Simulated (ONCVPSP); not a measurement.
# Pseudopotential generation for germanium: ONCV, PBE

Task: generate the file, and judge it by its errors in other configurations, its logarithmic derivatives, its ghosts and its cutoff.

The numbers are computed with ONCVPSP 4.0.1.1 (patched build) (PBE, scalar-relativistic, spin-unpolarised reference atom).

**1. The atom and the settings**

Typed settings, in words:

```
element                 : germanium (Ge, Z = 32)
type                    : optimised norm-conserving Vanderbilt (ONCV)
frozen core             : [Ar]
valence charge          : 14
reference configuration : 3d10 4s1.5 4p2.5
partial waves           : 4s: rc 1.80 bohr, ncon 4, nbas 7, qcut 4.2 1/bohr, 2 projectors, debl 1.6 Ha; 4p: rc 1.50 bohr, ncon 3, nbas 7, qcut 6.2 1/bohr, 1 projector; 3d: rc 0.75 bohr, ncon 3, nbas 7, qcut 23.2 1/bohr, 2 projectors, debl 0.5 Ha
local potential         : polynomial inside 0.65 bohr (lpopt 3, dvloc0 2 Ha)
core correction         : Teter function fitted to the true core (icmod 2), fcfact 0.25
```

The nodes and maxima of the atom's own shells, from an earlier all-electron run, set the scale for the radii.

All-electron outer shells of the reference configuration (PBE, scalar-relativistic, ld1.x):

```json
{"shell": "3s", "level (eV)": "-169.40", "outermost node (bohr)": "0.26", "outermost maximum (bohr)": "0.54"}
{"shell": "3p", "level (eV)": "-116.53", "outermost node (bohr)": "0.23", "outermost maximum (bohr)": "0.54"}
{"shell": "3d", "level (eV)": "-30.20", "outermost node (bohr)": "–", "outermost maximum (bohr)": "0.50"}
{"shell": "4s", "level (eV)": "-12.22", "outermost node (bohr)": "0.77", "outermost maximum (bohr)": "1.73"}
{"shell": "4p", "level (eV)": "-4.25", "outermost node (bohr)": "0.82", "outermost maximum (bohr)": "2.19"}
```

**2. The generation run**

File Ge.dat:

```
# ATOM AND REFERENCE CONFIGURATION
# atsym  z   nc   nv     iexc    psfile
  Ge 32.00    5    3        4      upf
#
#   n    l    f
    1    0    2.00
    2    0    2.00
    2    1    6.00
    3    0    2.00
    3    1    6.00
    3    2   10.00
    4    0    1.50
    4    1    2.50
#
# PSEUDOPOTENTIAL AND OPTIMIZATION
# lmax
    2
#
#   l,   rc,      ep,       ncon, nbas, qcut
    0    1.80    0.00    4    7    4.20
    1    1.50    0.00    3    7    6.20
    2    0.75    0.00    3    7   23.20
#
# LOCAL POTENTIAL
# lloc, lpopt,  rc(5),   dvloc0
    4    3    0.65    2.00
#
# VANDERBILT-KLEINMAN-BYLANDER PROJECTORs
# l, nproj, debl
    0    2    1.60
    1    1    2.20
    2    2    0.50
#
# MODEL CORE CHARGE
# icmod, fcfact, rcfact
    2    0.25    0.85
#
# LOG DERIVATIVE ANALYSIS
# epsh1, epsh2, depsh
   -3.00    5.00    0.02
#
# OUTPUT GRID
# rlmax, drl
    6.00    0.01
#
# TEST CONFIGURATIONS
# ncnf
    4
# nvcnf
#   n    l    f
    3
    3    2   10.00
    4    0    2.00
    4    1    2.00
#
    3
    3    2   10.00
    4    0    2.00
    4    1    1.00
#
    3
    3    2   10.00
    4    0    2.00
    4    1    0.00
#
    3
    3    2   10.00
    4    0    1.00
    4    1    3.00
#
```

Command:

```console
$ oncvpsp.x < Ge.dat > Ge.out
```

The output, Ge.out (without the consistency checks and plot data):

```text
ONCVPSP  (Optimized Norm-Conservinng Vanderbilt PSeudopotential)
scalar-relativistic version 4.0.1.1, modified

#   n    l    f        energy (Ha)
    1    0    2.00    -4.0284967E+02
    2    0    2.00    -5.0445083E+01
    2    1    6.00    -4.4084417E+01
    3    0    2.00    -6.2255110E+00
    3    1    6.00    -4.2824679E+00
    3    2   10.00    -1.1097409E+00
    4    0    1.50    -4.4920569E-01
    4    1    2.50    -1.5613843E-01

Reference configufation results
  iterations    27
  all-electron total energy (Ha)   -2.09868789D+03

Begin loop to  construct optimized pseudo wave functions
and semi-local pseudopoentials for all angular momenta

   Wellstate for l =  0  n =  6
     eigenvalue =   1.1508
     asymptotic potential =   1.6508
     half-point radius =  5.0520

Calculating optimized projector #   1

 for l=   0

    Fraction of norm inside rc  0.400284
    Optimizing pswf for qcut=   4.19 a_B^-1,  ecut=   8.79 Ha
    Residual kinetic energy error=  7.66D-04 Ha

    Energy error per electron        Cutoff
         Ha          eV             Ha
         0.01000     0.27211        5.78
         0.00100     0.02721        8.58
         0.00010     0.00272       28.18
         0.00001     0.00027       36.83

Calculating optimized projector #   2

 for l=   0

    Fraction of norm inside rc  0.096166
    Optimizing pswf for qcut=   4.19 a_B^-1,  ecut=   8.79 Ha
    Residual kinetic energy error=  1.09D-03 Ha

    Energy error per electron        Cutoff
         Ha          eV             Ha
         0.01000     0.27211        6.28
         0.00100     0.02721        8.95
         0.00010     0.00272       18.52
         0.00001     0.00027       46.79

Calculating optimized projector #   1

 for l=   1

    Fraction of norm inside rc  0.093443
    Optimizing pswf for qcut=   6.19 a_B^-1,  ecut=  19.16 Ha
    Residual kinetic energy error=  7.41D-05 Ha

    Energy error per electron        Cutoff
         Ha          eV             Ha
         0.01000     0.27211        1.89
         0.00100     0.02721        6.34
         0.00010     0.00272       17.56
         0.00001     0.00027       77.87

WARNING wellstate: negative energy specified for n= 4 l=  2
WARNING scattering state with energy  0.25000000
WARNING will be used for the first projector

   Wellstate for l =  2  n =  4
     eigenvalue =   0.2500
     asymptotic potential =   0.7500
     half-point radius =  6.3179

Calculating optimized projector #   1

 for l=   2

    Fraction of norm inside rc  0.607482
    Optimizing pswf for qcut=  23.22 a_B^-1,  ecut= 269.51 Ha
    Residual kinetic energy error=  7.81D-08 Ha

    Energy error per electron        Cutoff
         Ha          eV             Ha
         0.01000     0.27211      156.02
         0.00100     0.02721      187.87
         0.00010     0.00272      213.89
         0.00001     0.00027      234.82

Calculating optimized projector #   2

 for l=   2

    Fraction of norm inside rc  0.016908
    Optimizing pswf for qcut=  23.22 a_B^-1,  ecut= 269.51 Ha
    Residual kinetic energy error=  3.39D-09 Ha

    Energy error per electron        Cutoff
         Ha          eV             Ha
         0.01000     0.27211       99.40
         0.00100     0.02721      142.29
         0.00010     0.00272      177.41
         0.00001     0.00027      206.11

Construct Vanderbilt / Kleinmman-Bylander projectors

B matrix Hermiticity error, ll=   0
   1   2   -8.1306E-05

  Orthonormal projector coefficients  1.1815E+01  8.3644E-01

B matrix Hermiticity error, ll=   2
   1   2    1.1606E-04

  Orthonormal projector coefficients -3.1746E+01 -6.6294E+00

Model core correction analysis
  based on d2Exc/dn_idn_j

d2excae - all-electron derivatives

   -3.336283D-02   -6.007671D-03   -2.730866D-03
   -6.007170D-03   -3.245291D-02   -2.487480D-02
   -2.730690D-03   -2.487372D-02   -2.613478D-02

d2excps - pseudofunction derivatives with no core correction

   -5.401035D-02   -6.423859D-03   -2.743319D-03
   -6.423119D-03   -3.380019D-02   -2.546895D-02
   -2.743131D-03   -2.546846D-02   -2.638518D-02

rms 2nd derivative error    6.906126E-03

amplitude prefactor, scale prefactor
    1.2164    1.7042

d2excps - pseudofunction derivatives with core correction

   -4.557751D-02   -5.837508D-03   -2.562474D-03
   -5.837010D-03   -3.277545D-02   -2.503932D-02
   -2.562315D-03   -2.503808D-02   -2.619098D-02

rms 2nd derivative error    4.075322E-03

Pseudoatom total energy  -93.607870

Diagnostic tests using Vanderbilt-Kleinman-Bylander pseudopotentials
  1 or more projectors used as specified by nproj input data

   l    rcore       rmatch      e in        delta e   norm test  slope test

   0   1.8083582   1.8632638  -0.4492057  -0.0000022   1.0000378   1.0000636
   0   1.8083582   1.8632638   1.1507943   0.0000012   1.0001781   1.0001781

   1   1.5022667   1.5478788  -0.1561384  -0.0000286   0.9998697   1.0001583

   2   0.7505529   0.7733413  -1.1097409  -0.0000315   1.0002362   1.0002345
   2   0.7505529   0.7733413   0.2500000  -0.0000518   1.0004616   1.0004616

 Testing for bound ghosts
   n   l    E NL Schr. Eq   E Basis Diag.   E Cutoff

       0                       -6.430808     57.12  WARNING - GHOST(-)
   1   0       -0.449208       -0.445598     57.12

       1                       -1.223167     67.09  WARNING - GHOST(-)
   2   1       -0.156167       -0.092649     67.09

   3   2       -1.109772       -1.085291    457.59

 Testing for highly-localized positive-energy ghosts
       l    <radius>/rc     E Basis Diag.   E Cutoff

Test configuration 0

   n   l     f        eae           eps        diff
   1   0  2.0000 -402.84967293
   2   0  2.0000  -50.44508303
   2   1  6.0000  -44.08441713
   3   0  2.0000   -6.22551101
   3   1  6.0000   -4.28246790
   3   2 10.0000   -1.10974092   -1.10977239   -3.15D-05
   4   0  1.5000   -0.44920569   -0.44920791   -2.22D-06
   4   1  2.5000   -0.15613843   -0.15616703   -2.86D-05

    Total energies and differences
      AE_ref= -2.09868789D+03  AE_tst= -2.09868789D+03  dif=  0.00D+00
      PS_ref= -9.36078704D+01  PS_tst= -9.36078704D+01  dif= -5.68D-14
      PSP excitation error=  5.68D-14

Test configuration 1

   n   l     f        eae           eps        diff
   1   0  2.0000 -402.81570560
   2   0  2.0000  -50.41248757
   2   1  6.0000  -44.05181077
   3   0  2.0000   -6.19192659
   3   1  6.0000   -4.24897334
   3   2 10.0000   -1.07715362   -1.07729296   -1.39D-04
   4   0  2.0000   -0.43112376   -0.43104020    8.36D-05
   4   1  2.0000   -0.14315416   -0.14315899   -4.83D-06

    Total energies and differences
      AE_ref= -2.09868789D+03  AE_tst= -2.09883316D+03  dif= -1.45D-01
      PS_ref= -9.36078704D+01  PS_tst= -9.37531165D+01  dif= -1.45D-01
      PSP excitation error= -1.68D-05

Test configuration 2

   n   l     f        eae           eps        diff
   1   0  2.0000 -403.15060002
   2   0  2.0000  -50.74465659
   2   1  6.0000  -44.38432619
   3   0  2.0000   -6.52362329
   3   1  6.0000   -4.58069972
   3   2 10.0000   -1.40818962   -1.40716319    1.03D-03
   4   0  2.0000   -0.72980429   -0.72988128   -7.70D-05
   4   1  1.0000   -0.41315242   -0.41325628   -1.04D-04

    Total energies and differences
      AE_ref= -2.09868789D+03  AE_tst= -2.09855959D+03  dif=  1.28D-01
      PS_ref= -9.36078704D+01  PS_tst= -9.34794580D+01  dif=  1.28D-01
      PSP excitation error= -1.05D-04

Test configuration 3

   n   l     f        eae           eps        diff
   1   0  2.0000 -403.55957955
   2   0  2.0000  -51.14734444
   2   1  6.0000  -44.78776752
   3   0  2.0000   -6.92516083
   3   1  6.0000   -4.98220147
   3   2 10.0000   -1.80786425   -1.80325563    4.61D-03
   4   0  2.0000   -1.07491036   -1.07506754   -1.57D-04

    Total energies and differences
      AE_ref= -2.09868789D+03  AE_tst= -2.09799220D+03  dif=  6.96D-01
      PS_ref= -9.36078704D+01  PS_tst= -9.29118929D+01  dif=  6.96D-01
      PSP excitation error= -2.87D-04

Test configuration 4

   n   l     f        eae           eps        diff
   1   0  2.0000 -402.88231889
   2   0  2.0000  -50.47638987
   2   1  6.0000  -44.11572528
   3   0  2.0000   -6.25782971
   3   1  6.0000   -4.31469004
   3   2 10.0000   -1.14104686   -1.14112870   -8.18D-05
   4   0  1.0000   -0.46624101   -0.46635807   -1.17D-04
   4   1  3.0000   -0.16843102   -0.16849293   -6.19D-05

    Total energies and differences
      AE_ref= -2.09868789D+03  AE_tst= -2.09854017D+03  dif=  1.48D-01
      PS_ref= -9.36078704D+01  PS_tst= -9.34601314D+01  dif=  1.48D-01
      PSP excitation error= -1.85D-05
```

Wall time 3.1 s (1 thread of Neoverse-V2, shared host).

The projector energies used in the d channel were -1.110, 0.250 Ha; the program set a typed value aside.

All-electron and pseudo partial waves u(r) = r·R(r), from the program's wave files:

```tsv
r (bohr)	3d AE	3d PS
0.090	0.1330	0.0539
0.180	0.4900	0.3353
0.270	0.8270	0.7608
0.360	1.0433	1.0803
0.450	1.1398	1.1904
0.540	1.1478	1.1684
0.630	1.1015	1.1042
0.720	1.0261	1.0259
0.810	0.9379	0.9377
0.900	0.8465	0.8463
0.990	0.7576	0.7574
1.080	0.6739	0.6737
1.170	0.5969	0.5967
1.260	0.5270	0.5269
1.350	0.4643	0.4642
1.440	0.4084	0.4083
1.530	0.3588	0.3587
1.620	0.3150	0.3149
1.710	0.2763	0.2763
1.800	0.2423	0.2423
1.890	0.2124	0.2123
1.980	0.1861	0.1860
2.070	0.1630	0.1630
2.160	0.1427	0.1427
2.250	0.1249	0.1249
2.340	0.1093	0.1093
```

Densities times 4π (e/bohr³); a dash where the program caps the true core:

```tsv
r (bohr)	pseudo valence	true core	model core
0.090	3.592	–	22.84
0.270	79.41	259.8	20.05
0.450	70.09	70.21	15.4
0.630	30.93	34.5	10.27
0.810	13.73	12.3	5.877
0.990	6.308	3.86	2.827
1.170	3.171	1.158	1.107
1.350	1.816	0.3429	0.332
1.530	1.185	0.1014	0.06708
1.710	0.8412	0.03021	0.006259
1.890	0.6235	0.009076	3.566e-06
2.070	0.4719	0.002751	0.0004847
2.250	0.3601	0.0008405	0.0002517
```

**3. The configuration tests of the same run**

The tests as a table, with energies relative to 3d10 4s1.5 4p2.5.

| valence configuration | charge | ΔE all-electron (eV) | error AE − PS (meV) |
| --- | --- | --- | --- |
| 3d10 4s2 4p2 | 0 | -3.953 | -0.5 |
| 3d10 4s2 4p1 | +1 | 3.491 | -2.9 |
| 3d10 4s2 4p0 | +2 | 18.931 | -7.8 |
| 3d10 4s1 4p3 | 0 | 4.020 | -0.5 |

**4. Does it scatter like the atom?**

Taken from the files of the generation run. The phase is arctan(r·R′/R) of the radial function R, unwrapped, with energies in Ha. A pole is an energy at which the radial function vanishes at the test radius. The pseudo phase is shifted by a multiple of π to meet the all-electron one at the reference energy. Levels narrower than the energy grid can be missing from the poles. The last column is the largest difference on the grid between −0.5 and +0.5 Ha.

| channel | radius (bohr) | reference (Ha) | poles AE | poles PS | window around the reference with phases within 0.05 rad (Ha) | largest difference near zero (rad) |
| --- | --- | --- | --- | --- | --- | --- |
| s | 1.83 | -0.45 | 1.62 | 1.62 | below 4.1 | 0.000 |
| p | 1.52 | -0.16 | 4.81 | -1.20, 4.58 | above -0.8 | 0.008 |
| d | 0.76 | -1.11 | 3.39 | 3.39 | the whole range | 0.000 |

Phases (rad) along the scan:

```tsv
E (Ha)	p AE	p PS	d AE	d PS
-2.98	1.241	4.301	-0.388	-0.388
-2.54	1.185	4.247	-0.586	-0.586
-2.10	1.119	4.171	-0.759	-0.759
-1.66	1.030	4.040	-0.905	-0.905
-1.22	0.902	1.864	-1.026	-1.026
-0.78	0.700	0.737	-1.125	-1.125
-0.34	0.367	0.369	-1.206	-1.206
0.10	-0.118	-0.116	-1.275	-1.275
0.54	-0.601	-0.589	-1.332	-1.332
0.98	-0.929	-0.916	-1.382	-1.382
1.42	-1.128	-1.118	-1.425	-1.425
1.86	-1.254	-1.248	-1.464	-1.464
2.30	-1.340	-1.337	-1.498	-1.498
2.74	-1.403	-1.403	-1.529	-1.529
3.18	-1.451	-1.454	-1.558	-1.558
3.62	-1.490	-1.496	-1.585	-1.585
4.06	-1.523	-1.532	-1.610	-1.610
4.50	-1.552	-1.565	-1.635	-1.635
4.94	-1.578	-1.597	-1.659	-1.659
```

**5. Plane-wave cutoff and ghosts**

From the same output: the cutoffs (Ha) at which the residual kinetic energy of the hardest occupied pseudo-wave falls to 1 and 0.1 mHa per electron are 188 Ha and 214 Ha.

The program's own ghost test: GHOST(-) flagged for s at -175.0 eV, p at -33.3 eV; no localised positive-energy state flagged.

Cutoff (Ha) at which the first wave of each channel reaches a given error (Ha per electron):

```tsv
error	s	p	d
1.0e-02	5.8	1.9	156.0
3.2e-03	7.1	2.9	172.7
1.0e-03	8.6	6.3	187.9
3.2e-04	14.0	9.1	201.6
1.0e-04	28.2	17.6	213.9
3.2e-05	33.3	55.1	225.0
1.0e-05	36.8	77.9	234.8
```

**6. What came out**

```
                                                quantity                            value
  cutoffs for 1 and 0.1 mHa per electron, occupied waves                188 Ha and 214 Ha
                                            bound ghosts  s at -174.99 eV, p at -33.28 eV
                                          GHOST(+) flags               none at low energy
                            largest test error (AE − PS)       -7.8 meV, for 3d10 4s2 4p0
largest phase difference near zero energy, channels read                        0.008 rad
 rms error of d²Exc/dn², without and with the model core                6.91 and 4.08 mHa
                 projector energies reset by the program              d: -1.110, 0.250 Ha
```

What this shows: It has a bound ghost (s, p), a state that the atom doesn't have, and that rules the file out. Close by lies the frozen 3s level (-169.4 eV). By total energies transferability is good: the largest error is 7.8 meV on 18.9 eV, for 3d10 4s2 4p0. Atomic tests can pass in spite of a ghost, since they solve only for the levels asked. It counts as very hard, with 188 Ha needed at the looser tolerance. At the looser tolerance the 3d wave is the slowest; 4s needs 9 Ha. Near zero energy the phases of the channels with partial waves agree within 0.008 rad. The pseudo curves have a pole with no partner nearby in the atom's: p at -1.20 Ha. These are tests on the free atom; a crystal test is still owed.
